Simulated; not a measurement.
# KScS2: a trial structure relaxed

Where does KScS2 go from the start given, CaFeO2 type (P4/mmm, No. 123)?

Computed with an electronic-structure code (DFT PBE, scalar-relativistic, plane waves, PAW, unless a step's input says otherwise).

## 1. The starting structure

It takes space group P4/mmm (No. 123, tetragonal). Conventional cell: a = 4.675 Å, b = 4.675 Å, c = 4.030 Å, α = 90.00°, β = 90.00°, γ = 90.00°. Around K (site symmetry 4/mmm) lie 8 S at 3.09 Å. Around Sc (site symmetry 4/mmm) lie 4 S at 2.34 Å. S (site symmetry mmm) is surrounded by 2 Sc at 2.34 Å and 4 K at 3.09 Å.

Coordinates:

```cif
data_structure
_symmetry_space_group_name_H-M 'P4/mmm'
_symmetry_Int_Tables_number 123
_cell_length_a 4.6746
_cell_length_b 4.6746
_cell_length_c 4.0300
_cell_angle_alpha 90.000
_cell_angle_beta 90.000
_cell_angle_gamma 90.000
_cell_volume 88.06
loop_
_atom_site_label
_atom_site_type_symbol
_atom_site_symmetry_multiplicity
_atom_site_Wyckoff_symbol
_atom_site_fract_x
_atom_site_fract_y
_atom_site_fract_z
_atom_site_occupancy
K1 K 1 d 0.50000 0.50000 0.50000 1
Sc1 Sc 1 a 0.00000 0.00000 0.00000 1
S1 S 2 f 0.50000 0.00000 0.00000 1
```

This is candidate A: CaFeO2 type (P4/mmm, No. 123).

## 2. A first look at the start (candidate A)

Contents of input.yaml:

```yaml
crystal:
  lattice:
    - [4.6745713804, 0.0, 0.0]
    - [0.0, 4.6745713804, 0.0]
    - [0.0, 0.0, 4.0300440317]
  atoms:
    - { symbol: K, position: [0.5, 0.5, 0.5] }
    - { symbol: Sc, position: [0.0, 0.0, 0.0] }
    - { symbol: S, position: [0.5, 0.0, 0.0] }
    - { symbol: S, position: [0.0, 0.5, 0.0] }
basis:
  ecutwfc: 420
kpoints:
  mp_grid: { grid: [4, 4, 4] }
hamiltonian:
  xc: pbe
scf:
  occupations: { method: gaussian, width: 0.1 }
  lower_state_search: "off"
output:
  forces: true
  stress: true
  eigenvalues: true
```

Started as:

```sh
$ dft run input.yaml --threads 1 --pin off --max-ram 2560MiB --backend cpu --events-out ev --progress --plain --runs-dir out
```

Output (excerpt; [...] marks lines left out):

```text
Warning: RAYON_NUM_THREADS=1 ignored (pool sized by the plan → 1); use --threads N
[...]
Pseudopotentials: kind: paw
Pseudopotential: K, paw, valence charge 9, recommended cutoff 420 eV (normal), K.paw
Pseudopotential: Sc, paw, valence charge 11, recommended cutoff 420 eV (normal), Sc.paw
Pseudopotential: S, paw, valence charge 6, recommended cutoff 420 eV (normal), S.paw
Functional definition: PBE
[...]
Crystal: 4 atoms, lattice volume = 88.063 Å³
Basis set: ecut = 420 eV, 1701 PW (Γ), exchange–correlation on 64×64×54 points (8 copies of the dense FFT grid, shifted against one another)
Bands: 20, of which v1, the nominal top of the filled ones, is band 16 counted from 1 (15 counted from 0)
Symmetry: 16 space group operations
Space group: P4/mmm (ITA 123), of the structure as read, at distance tolerance 4.4e-5 Å
k-points: 18 of 64
[...]
SCF iter   1: F=—  HF=-5482.135879 eV  |F-HF|=—  |Δ(HF+E_count)|=         —  Δρ=4.04e-3  dr2=2.93e-2  ethr=1.77e-3  ⟨swp⟩=5.6  Hψ=1757  notcnv=0
[...]
SCF iter   6: F=-5482.128872 eV  HF=-5482.128872 eV  |F-HF|=1.22e-8  |Δ(HF+E_count)|=   7.25e-7  Δρ=7.13e-6  dr2=5.70e-8  ethr=3.13e-10  ⟨swp⟩=3.1  Hψ=1495  notcnv=0
[...]
SCF converged after 6 iterations
Free energy (F): -5482.128872 eV
[...]
E sigma→0 (E₀):  -5482.126640 eV
Entropy (-TS):   -0.004466 eV (-1.116 meV/atom)
Fermi energy:    7.064307 eV
[...]
--- Forces (eV/Å), atoms counted from 1 ---
  atom   1  K      0.00000000     0.00000000     0.00000000
  atom   2  Sc    -0.00000000     0.00000000     0.00000000
  atom   3  S      0.00000000    -0.00000000     0.00000000
  atom   4  S      0.00000000     0.00000000     0.00000000
[...]
--- Stress (GPa, compression-positive) ---
       18.747618       0.000000       0.000000
        0.000000      18.747618       0.000000
        0.000000       0.000000       6.090947
  P = ⅓ Tr σ = 14.5287 GPa (145.287 kbar)
--- Band table (eV; the first three rows and the last of 18) ---
  k-point 0: bands = ["-42.3518", "-21.9520", "-21.2396", "-20.9774", "-20.9774", "-5.6833", "-5.5816", "-5.5816", "-5.4285", "-4.5464", "4.1671", "4.1671", "5.3232", "6.3400", "6.8206", "6.8206", "6.8241", "8.0208", "8.6616", "8.6616"]
[...]
```

Run time: 1.9 s. Hardware: 1 thread of Arm Neoverse V1, shared host; peak memory 0.34 GiB.

The probe gives pressure 14.5 GPa, largest force 0.00 eV/Å, gap on this mesh none (metal). Stress or forces are large, so a loose relaxation on a coarse mesh comes first.

## 3. Coarse relaxation (candidate A)

Changes to input.yaml since step 2:

```diff
@@ -23 +23,6 @@
   eigenvalues: true
+relax:
+  adjacent_minimum: "off"
+  f_tol: 0.04
+  max_steps: 70
+  cell: { stress_tol: 0.4 }
```

Started as:

```sh
$ dft run input.yaml --threads 1 --pin off --max-ram 2560MiB --backend cpu --events-out ev --progress --plain --runs-dir out
```

Output:

```text
Warning: RAYON_NUM_THREADS=1 ignored (pool sized by the plan → 1); use --threads N
Engine: dft, aarch64-unknown-linux-gnu
[... 5 set-up lines as earlier in the session ...]
  parameter kappa = 0.804
  parameter beta = 0.06672455060314922
  exchange = pbe_x(kappa = kappa, mu = beta*pi^2/3)
  correlation = pbe_c(beta = beta)
Crystal: 4 atoms, lattice volume = 88.063 Å³
Basis set: ecut = 420 eV, 1701 PW (Γ), exchange–correlation on 64×64×54 points (8 copies of the dense FFT grid, shifted against one another)
Bands: 20, of which v1, the nominal top of the filled ones, is band 16 counted from 1 (15 counted from 0)
[... 2 set-up lines as earlier in the session ...]
k-points: 18 of 64
Non-local potential: K, projectors of the file, l = 0: 3, l = 1: 2, l = 2: 2
Non-local potential: Sc, projectors of the file, l = 0: 3, l = 1: 2, l = 2: 3, l = 3: 1
Non-local potential: S, projectors of the file, l = 0: 2, l = 1: 2, l = 2: 2
PAW form: soft (Blöchl's): semilocal exchange-correlation on the pseudo side does not see the compensation charge
PAW one-centre angular grid: K, 110 points (default); XC on 64 Gauss nodes
PAW one-centre angular grid: Sc, 590 points (default); XC on 64 Gauss nodes
PAW one-centre angular grid: S, 110 points (default); XC on 64 Gauss nodes
Initial density: superposition of atomic densities (neutral atoms: chi_scale 0, normalization atom), corrected by the library's trained network
Initial wavefunctions: pseudopotential atomic-orbital guess
Functional: x = pbe(κ = 0.804, μ = 0.2195149727645171), c = pbe(β = 0.06672455060314922)
SCF iter   1: F=—  HF=-5482.135879 eV  |F-HF|=—  |Δ(HF+E_count)|=         —  Δρ=4.04e-3  dr2=2.93e-2  ethr=1.77e-3  ⟨swp⟩=5.6  Hψ=1757  notcnv=0
preconditioner: auto → Resta (q_TF=auto, 2.305 Å⁻¹)  ε∞=5.1  [insulator: Δε(μ)=0.142 eV  Ē_g=9.195 eV  σ=0.100 eV  W_gap=0.62  n_scr=18 (ndim 8)  ℏωp=18.6 eV  f_vac=0.000  D(μ)=0.86/eV (n_scr^D=0)  ε∞_Penn≈5.1]
SCF iter   2: F=—  HF=-5482.128514 eV  |F-HF|=—  |Δ(HF+E_count)|=   7.37e-3  Δρ=1.05e-3  dr2=8.79e-4  ethr=9.17e-5  ⟨swp⟩=2.2  Hψ=704  notcnv=0
SCF iter   3: F=—  HF=-5482.128650 eV  |F-HF|=—  |Δ(HF+E_count)|=   1.36e-4  Δρ=5.94e-4  dr2=3.88e-4  ethr=2.75e-6  ⟨swp⟩=1.2  Hψ=376  notcnv=0
SCF iter   4: F=—  HF=-5482.128808 eV  |F-HF|=—  |Δ(HF+E_count)|=   1.58e-4  Δρ=1.11e-4  dr2=2.46e-5  ethr=1.21e-6  ⟨swp⟩=2.2  Hψ=500  notcnv=0
SCF iter   5: F=—  HF=-5482.128872 eV  |F-HF|=—  |Δ(HF+E_count)|=   6.33e-5  Δρ=4.45e-5  dr2=1.80e-6  ethr=7.69e-8  ⟨swp⟩=2.0  Hψ=602  notcnv=0
SCF iter   6: F=-5482.128872 eV  HF=-5482.128872 eV  |F-HF|=1.22e-8  |Δ(HF+E_count)|=   7.25e-7  Δρ=7.13e-6  dr2=5.70e-8  ethr=3.13e-10  ⟨swp⟩=3.1  Hψ=1495  notcnv=0
SCF 1 converged in 6 iterations: F = -5482.128872 eV  dr2 = 5.70e-8
relax step   1: F+E_penalty+E_count = -5482.12887245 eV  Δ(F+E_penalty+E_count) = +0.000e0 eV  max|allowed force component| = 6.360e-30 eV/Å  Δτ_max = 0.0000 Å  P = +14.529 GPa  Ω = 88.063 Å³  (6 SCF iters, dr2 threshold 1.00e-7 eV, accepted)
Crystal: 4 atoms, lattice volume = 99.938 Å³
Basis set: ecut = 420 eV, 1969 PW (Γ), exchange–correlation on 64×64×54 points (8 copies of the dense FFT grid, shifted against one another)
Initial density: handed on by an earlier stage of this run
Initial wavefunctions: those handed on with the density
iter 1 solved again at ethr=3.11e-4 eV; its pass at ethr=3.10e-3 eV (dr2=9.94e-2 eV) is discarded
SCF iter   1: F=—  HF=-5482.825338 eV  |F-HF|=—  |Δ(HF+E_count)|=         —  Δρ=7.11e-3  dr2=9.93e-2  ethr=3.11e-4  ⟨swp⟩=1.0  Hψ=2114  notcnv=0
preconditioner: auto → LDOS  [metal: Δε(μ)=0.101 eV  Ē_g=8.783 eV  σ=0.100 eV  W_gap=0.49  n_scr=18 (ndim 8)  ℏωp=17.4 eV  f_vac=0.040  D(μ)=1.13/eV (n_scr^D=4)  β→1.0]
SCF iter   2: F=—  HF=-5482.808187 eV  |F-HF|=—  |Δ(HF+E_count)|=   1.72e-2  Δρ=6.21e-3  dr2=6.17e-2  ethr=3.10e-4  ⟨swp⟩=2.6  Hψ=757  notcnv=0
SCF iter   3: F=—  HF=-5482.798824 eV  |F-HF|=—  |Δ(HF+E_count)|=   9.36e-3  Δρ=2.56e-3  dr2=1.22e-2  ethr=1.93e-4  ⟨swp⟩=2.2  Hψ=742  notcnv=0
SCF iter   4: F=—  HF=-5482.796662 eV  |F-HF|=—  |Δ(HF+E_count)|=   2.16e-3  Δρ=5.52e-4  dr2=5.63e-4  ethr=3.80e-5  ⟨swp⟩=1.9  Hψ=464  notcnv=0
SCF iter   5: F=—  HF=-5482.796862 eV  |F-HF|=—  |Δ(HF+E_count)|=   2.00e-4  Δρ=1.45e-4  dr2=2.26e-5  ethr=1.76e-6  ⟨swp⟩=2.0  Hψ=609  notcnv=0
SCF iter   6: F=—  HF=-5482.796835 eV  |F-HF|=—  |Δ(HF+E_count)|=   2.72e-5  Δρ=3.10e-5  dr2=8.52e-7  ethr=7.06e-8  ⟨swp⟩=2.1  Hψ=584  notcnv=0
SCF iter   7: F=-5482.796837 eV  HF=-5482.796837 eV  |F-HF|=6.03e-8  |Δ(HF+E_count)|=   2.05e-6  Δρ=7.59e-6  dr2=5.18e-8  ethr=1.25e-9  ⟨swp⟩=5.5  Hψ=1533  notcnv=0
SCF 2 converged in 7 iterations: F = -5482.796837 eV  dr2 = 5.18e-8
relax step   2: F+E_penalty+E_count = -5482.79683715 eV  Δ(F+E_penalty+E_count) = -6.680e-1 eV  max|allowed force component| = 5.571e-30 eV/Å  Δτ_max = 0.0000 Å  P = +3.578 GPa  Ω = 99.938 Å³  energy of the carried Pulay correction = -7.917e-4 eV  (7 SCF iters, dr2 threshold 4.00e-7 eV, accepted)
Crystal: 4 atoms, lattice volume = 106.752 Å³
Basis set: ecut = 420 eV, 2059 PW (Γ), exchange–correlation on 64×64×54 points (8 copies of the dense FFT grid, shifted against one another)
iter 1 solved again at ethr=3.93e-5 eV; its pass at ethr=3.10e-3 eV (dr2=1.26e-2 eV) is discarded
SCF iter   1: F=—  HF=-5482.880352 eV  |F-HF|=—  |Δ(HF+E_count)|=         —  Δρ=2.36e-3  dr2=1.21e-2  ethr=3.93e-5  ⟨swp⟩=1.1  Hψ=2131  notcnv=0
preconditioner: auto → LDOS  [metal: Δε(μ)=0.084 eV  Ē_g=8.591 eV  σ=0.100 eV  W_gap=0.42  n_scr=18 (ndim 8)  ℏωp=16.9 eV  f_vac=0.045  D(μ)=1.23/eV (n_scr^D=4)  β→1.0]
SCF iter   2: F=—  HF=-5482.880932 eV  |F-HF|=—  |Δ(HF+E_count)|=   5.80e-4  Δρ=2.36e-3  dr2=1.01e-2  ethr=3.78e-5  ⟨swp⟩=2.0  Hψ=684  notcnv=0
SCF iter   3: F=—  HF=-5482.879564 eV  |F-HF|=—  |Δ(HF+E_count)|=   1.37e-3  Δρ=9.40e-4  dr2=1.76e-3  ethr=3.17e-5  ⟨swp⟩=2.2  Hψ=607  notcnv=0
SCF iter   4: F=—  HF=-5482.879426 eV  |F-HF|=—  |Δ(HF+E_count)|=   1.38e-4  Δρ=2.07e-4  dr2=9.34e-5  ethr=5.49e-6  ⟨swp⟩=2.2  Hψ=452  notcnv=0
SCF iter   5: F=—  HF=-5482.879533 eV  |F-HF|=—  |Δ(HF+E_count)|=   1.07e-4  Δρ=4.66e-5  dr2=2.76e-6  ethr=2.92e-7  ⟨swp⟩=2.0  Hψ=609  notcnv=0
SCF iter   6: F=-5482.879538 eV  HF=-5482.879537 eV  |F-HF|=3.09e-7  |Δ(HF+E_count)|=   4.78e-6  Δρ=9.78e-6  dr2=1.18e-7  ethr=1.25e-9  ⟨swp⟩=6.7  Hψ=1700  notcnv=0
SCF 3 converged in 6 iterations: F = -5482.879538 eV  dr2 = 1.18e-7
relax step   3: F+E_penalty+E_count = -5482.87953772 eV  Δ(F+E_penalty+E_count) = -8.270e-2 eV  max|allowed force component| = 6.755e-30 eV/Å  Δτ_max = 0.0000 Å  P = +0.865 GPa  Ω = 106.752 Å³  energy of the carried Pulay correction = -1.217e-3 eV  (6 SCF iters, dr2 threshold 4.00e-7 eV, accepted)
Crystal: 4 atoms, lattice volume = 109.480 Å³
Basis set: ecut = 420 eV, 2123 PW (Γ), exchange–correlation on 64×64×54 points (8 copies of the dense FFT grid, shifted against one another)
iter 1 solved again at ethr=5.61e-6 eV; its pass at ethr=3.10e-3 eV (dr2=1.79e-3 eV) is discarded
SCF iter   1: F=—  HF=-5482.887198 eV  |F-HF|=—  |Δ(HF+E_count)|=         —  Δρ=8.30e-4  dr2=1.48e-3  ethr=5.61e-6  ⟨swp⟩=2.2  Hψ=2178  notcnv=0
preconditioner: auto → LDOS  [metal: Δε(μ)=0.104 eV  Ē_g=8.540 eV  σ=0.100 eV  W_gap=0.48  n_scr=18 (ndim 8)  ℏωp=16.6 eV  f_vac=0.040  D(μ)=1.20/eV (n_scr^D=4)  β→1.0]
SCF iter   2: F=—  HF=-5482.887400 eV  |F-HF|=—  |Δ(HF+E_count)|=   2.02e-4  Δρ=8.70e-4  dr2=1.48e-3  ethr=4.62e-6  ⟨swp⟩=2.0  Hψ=623  notcnv=0
SCF iter   3: F=—  HF=-5482.887184 eV  |F-HF|=—  |Δ(HF+E_count)|=   2.16e-4  Δρ=2.90e-4  dr2=1.69e-4  ethr=4.62e-6  ⟨swp⟩=2.3  Hψ=556  notcnv=0
SCF iter   4: F=—  HF=-5482.887349 eV  |F-HF|=—  |Δ(HF+E_count)|=   1.65e-4  Δρ=6.04e-5  dr2=8.69e-6  ethr=5.27e-7  ⟨swp⟩=2.1  Hψ=471  notcnv=0
SCF iter   5: F=-5482.887357 eV  HF=-5482.887356 eV  |F-HF|=5.79e-7  |Δ(HF+E_count)|=   7.73e-6  Δρ=1.38e-5  dr2=3.27e-7  ethr=1.25e-9  ⟨swp⟩=3.6  Hψ=1780  notcnv=0
SCF 4 converged in 5 iterations: F = -5482.887357 eV  dr2 = 3.27e-7
relax step   4: F+E_penalty+E_count = -5482.88735706 eV  Δ(F+E_penalty+E_count) = -7.819e-3 eV  max|allowed force component| = 7.001e-30 eV/Å  Δτ_max = 0.0000 Å  P = +0.084 GPa  Ω = 109.480 Å³  energy of the carried Pulay correction = -1.380e-3 eV  (5 SCF iters, dr2 threshold 4.00e-7 eV, accepted)
Basis set: ecut = 420 eV, 2123 PW (Γ), exchange–correlation on 72×72×60 points (8 copies of the dense FFT grid, shifted against one another)
Initial wavefunctions: pseudopotential atomic-orbital guess (no wavefunctions were taken with the density)
iter 1 solved again at ethr=3.18e-7 eV; its pass at ethr=3.10e-3 eV (dr2=1.02e-4 eV) is discarded
SCF iter   1: F=—  HF=-5482.888999 eV  |F-HF|=—  |Δ(HF+E_count)|=         —  Δρ=1.45e-4  dr2=3.03e-6  ethr=3.18e-7  ⟨swp⟩=2.9  Hψ=2490  notcnv=0
preconditioner: auto → LDOS  [metal: Δε(μ)=0.103 eV  Ē_g=8.528 eV  σ=0.100 eV  W_gap=0.48  n_scr=18 (ndim 8)  ℏωp=16.6 eV  f_vac=0.031  D(μ)=1.18/eV (n_scr^D=4)  β→1.0]
SCF iter   2: F=—  HF=-5482.889165 eV  |F-HF|=—  |Δ(HF+E_count)|=   1.66e-4  Δρ=1.98e-5  dr2=4.79e-7  ethr=9.48e-9  ⟨swp⟩=2.0  Hψ=652  notcnv=0
SCF iter   3: F=—  HF=-5482.889165 eV  |F-HF|=—  |Δ(HF+E_count)|=   1.23e-7  Δρ=1.81e-5  dr2=6.06e-7  ethr=1.50e-9  ⟨swp⟩=2.0  Hψ=652  notcnv=0
SCF iter   4: F=—  HF=-5482.889165 eV  |F-HF|=—  |Δ(HF+E_count)|=   1.09e-7  Δρ=1.96e-6  dr2=9.18e-9  ethr=1.50e-9  ⟨swp⟩=2.2  Hψ=521  notcnv=0
SCF iter   5: F=-5482.889165 eV  HF=-5482.889165 eV  |F-HF|=8.53e-10  |Δ(HF+E_count)|=   1.39e-8  Δρ=9.52e-7  dr2=1.25e-9  ethr=8.00e-12  ⟨swp⟩=4.0  Hψ=1193  notcnv=0
SCF 5 converged in 5 iterations: F = -5482.889165 eV  dr2 = 1.25e-9
relax step   5: F+E_penalty+E_count = -5482.88916508 eV  Δ(F+E_penalty+E_count) = -1.808e-3 eV  max|allowed force component| = 7.149e-30 eV/Å  Δτ_max = 0.0000 Å  P = +0.105 GPa  Ω = 109.480 Å³  stress off target by 1.82e-1 GPa  SCF on the basis re-selected at this cell (its energy is not comparable with the rows above)  (5 SCF iters)
basis re-selected at this cell: Δ(F+E_penalty+E_count) = -1.808e-3 eV, ΔP = +0.021 GPa vs the last step (what re-selecting the basis moved, of the pressure what is left beyond the Pulay correction that the steps carried, after the strain that the cell walked since its last selection, with what the two solves' SCF thresholds leave and, on support functions, any second-order correction that the steps lacked; it is no measure of the basis error at this ecutwfc). The dense FFT grid was sized anew with the basis: this SCF ran on 36×36×30 points, the steps before it on 32×32×27, so part of this shift can come from that change (see relax.cell in the input reference). This SCF's stress stands 1.82e-1 GPa from its target on what of the cell is left free (relax.cell.stress_tol is 4.00e-1 GPa) and its largest allowed force component is 7.15e-30 eV/Å (relax.f_tol is 4.00e-2 eV/Å): within both
SCF converged after 5 iterations
Free energy (F): -5482.889165 eV
Harris-Foulkes:  -5482.889165 eV  (|F-HF|=8.53e-10)
Internal energy: -5482.883263 eV  (E = F + TS)
E sigma→0 (E₀):  -5482.886214 eV
Entropy (-TS):   -0.005902 eV (-1.475 meV/atom)
Fermi energy:    5.041442 eV
--- Per-component energies (eV) ---
  E_band       = -322.882435
  E_kinetic    = 729.605277
  E_local      = -1924.785854  (includes V_loc(G=0)·N_el)
  E_nonlocal   = 150.215444
  E_hartree    = 673.133220
  E_xc         = -435.039119
  E_vxc        = -470.539294  (∫ρ·V_xc dr)
  E_paw        = -2937.202203  (= ΣΔE_a)
  E_vpaw       = -153.644451  (= ΣTr[D̂ρ^β])
  E_aug_tail   = 0.000010  (compensation charges beyond the density's cutoff)
  E_ewald      = -1738.810038
  E_smearing   = -0.005902  (= −TS)
  E_closure    = -0.000000  (closes the sum)
  Σ components = -5482.889165   (vs F -5482.889165, Δ=0.00e0)
--- Forces (eV/Å), atoms counted from 1 ---
  atom   1  K     -0.00000000    -0.00000000     0.00000000
  atom   2  Sc     0.00000000     0.00000000     0.00000000
  atom   3  S      0.00000000     0.00000000     0.00000000
  atom   4  S     -0.00000000    -0.00000000     0.00000000
  max |Σ_I F_I| component: 9.27e-30 eV/Å
--- Stress (GPa, compression-positive) ---
        0.066956       0.000000       0.000000
        0.000000       0.066956       0.000000
        0.000000       0.000000       0.181615
  P = ⅓ Tr σ = 0.1052 GPa (1.052 kbar)
--- Band table (eV; the first three rows and the last of 18) ---
  k-point 0: bands = ["-45.1990", "-24.3948", "-24.0628", "-23.6940", "-23.6940", "-7.9482", "-7.9482", "-7.8356", "-7.1956", "-6.3465", "2.2156", "2.2156", "3.2426", "4.1602", "4.5194", "4.5194", "4.8548", "6.0009", "6.2366", "6.2366"]
  k-point 1: bands = ["-45.1989", "-24.3931", "-24.0656", "-23.6937", "-23.6937", "-8.0451", "-7.9399", "-7.9399", "-6.9386", "-6.3111", "2.2198", "2.2198", "2.3602", "3.6921", "4.4868", "4.4868", "5.8855", "6.0387", "6.0387", "6.0520"]
  k-point 2: bands = ["-45.1988", "-24.3913", "-24.0685", "-23.6935", "-23.6935", "-8.1871", "-7.9316", "-7.9316", "-6.7454", "-6.2748", "1.7924", "2.2225", "2.2225", "3.3015", "4.4651", "4.4651", "5.8436", "5.8436", "6.1047", "6.7836"]
  k-point 17: bands = ["-45.1985", "-24.3895", "-24.0685", "-23.7024", "-23.7024", "-7.9649", "-7.9649", "-7.9230", "-6.3782", "-6.3782", "0.6618", "1.8093", "2.0007", "2.4711", "2.4711", "5.2715", "6.4320", "6.9923", "7.5139", "7.5139"]
--- Relaxed structure (4 steps of the walk, 4 accepted, 1 SCFs on fresh bases) ---
  F+E_penalty+E_count = -5482.88916508 eV   max|allowed force component| = 7.149e-30 eV/Å   (the final SCF, on the basis selected at the relaxed cell)
  cell:  # Å, volume = 109.4803 Å³
    - [4.982185018597827, -4.047136163027145e-34, 0.0]
    - [0.0, 4.982185018597827, 0.0]
    - [0.0, 0.0, 4.4105849494728115]
  atoms:
    - { symbol: K, position: [0.5, 0.5, 0.5] }
    - { symbol: Sc, position: [3.440679400589167e-35, -2.1927808787237377e-36, 0.0] }
    - { symbol: S, position: [0.5, 1.1064490672459211e-36, 0.0] }
    - { symbol: S, position: [-3.768842135306424e-35, 0.5, 0.0] }
```

It took 11 s on 1 thread of Arm Neoverse V1, shared host; peak memory 0.37 GiB.

The steps of the relaxation:

| step | energy from step 1 (eV/cell) | largest force component (eV/Å) | pressure (GPa) | volume (Å³) |
| --- | --- | --- | --- | --- |
| 1 | 0.0000 | 0.0000 | 14.53 | 88.06 |
| 2 | -0.6680 | 0.0000 | 3.58 | 99.94 |
| 3 | -0.7507 | 0.0000 | 0.87 | 106.75 |
| 4 | -0.7585 | 0.0000 | 0.08 | 109.48 |
| 5 | -0.7603 | 0.0000 | 0.11 | 109.48 |

Step 1 is the start. Step 5 repeats the geometry before it on a plane-wave basis chosen anew for that cell, so its energy need not be comparable with the rows above.

|  | before | after | change |
| --- | --- | --- | --- |
| a (Å) | 4.675 | 4.982 | +6.6 % |
| b (Å) | 4.675 | 4.982 | +6.6 % |
| c (Å) | 4.030 | 4.411 | +9.4 % |
| volume (Å³/atom) | 22.02 | 27.37 | +24.3 % |
| shortest distance (Å) | 2.337 | 2.491 | +6.6 % |
| space group (0.01 Å) | P4/mmm | P4/mmm | same |

The run keeps the 16 symmetry operations of the start, so it could not have lowered the symmetry.

[end of part 1 of 2]
